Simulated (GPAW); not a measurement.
Runs of GPAW 26.7.0 on TmGa3Hg3As2N4. The typed cell holds 13 atoms: a = 3.363 Å, b = 8.241 Å, c = 9.982 Å, α = 105.61°, β = 91.80°, γ = 90.18°. The cell was built by a generator and needn't be a form met in nature.

```csv
task,level,k mesh,k mesh for the DOS,dos width,band path,band points,gap on the mesh (eV),pressure (GPa),moment (μB),largest force (eV/Å)
density of states,PBE,6 × 3 × 2,9 × 4 × 3,0.05 eV,-,-,none,2.4,1.74,0.95
band structure,r2SCAN,6 × 3 × 2,-,-,"XGY,LGZ,NGM,RG",60,-,-0.7,1.75,0.76
single point,PBE,8 × 4 × 3,-,-,-,-,none,(a),1.80,(b)
single point,PBE,6 × 3 × 2,-,-,-,-,none,2.4,1.74,0.95
```

Alike in all rows: potentials or basis GPAW PAW data sets (gpaw-data 1.2.1), pw; spin collinear, ferromagnetic start; cell as given; cutoff (eV) 800; smearing fermi-dirac 0.05 eV.

Problem. Fill in the values left out.

Solution. (a) 2.3; (b) 0.92.

Caveats: one-centre terms of the f shell are cut off; the magnetic or orbital state may not be the lowest; without U or exact exchange the f levels are misplaced, which can close gaps and shift moments and volumes; the PAW data sets were made with another functional, which shifts forces and pressure a little (some runs); spin-orbit coupling is left out, which moves the levels of the heavy elements (some runs).

A k mesh can miss the band edges, and the runs leave out spin-orbit coupling on As, Ga, Hg, Tm.

A gap of «none» marks a metal or a gap under the smearing width.

Cost: 4 timed runs behind this (inputs of 13 atoms) took 7.7 to 74 min of wall time each, on 4 MPI ranks of various AMD EPYC and Intel Xeon processors. For example: PBE single point (2 runs), 7.7 to 20 min each; r2SCAN band structure, 74 min. The times give a sense of scale, and aren't a controlled comparison. The hosts were shared with other jobs, which can slow a run.
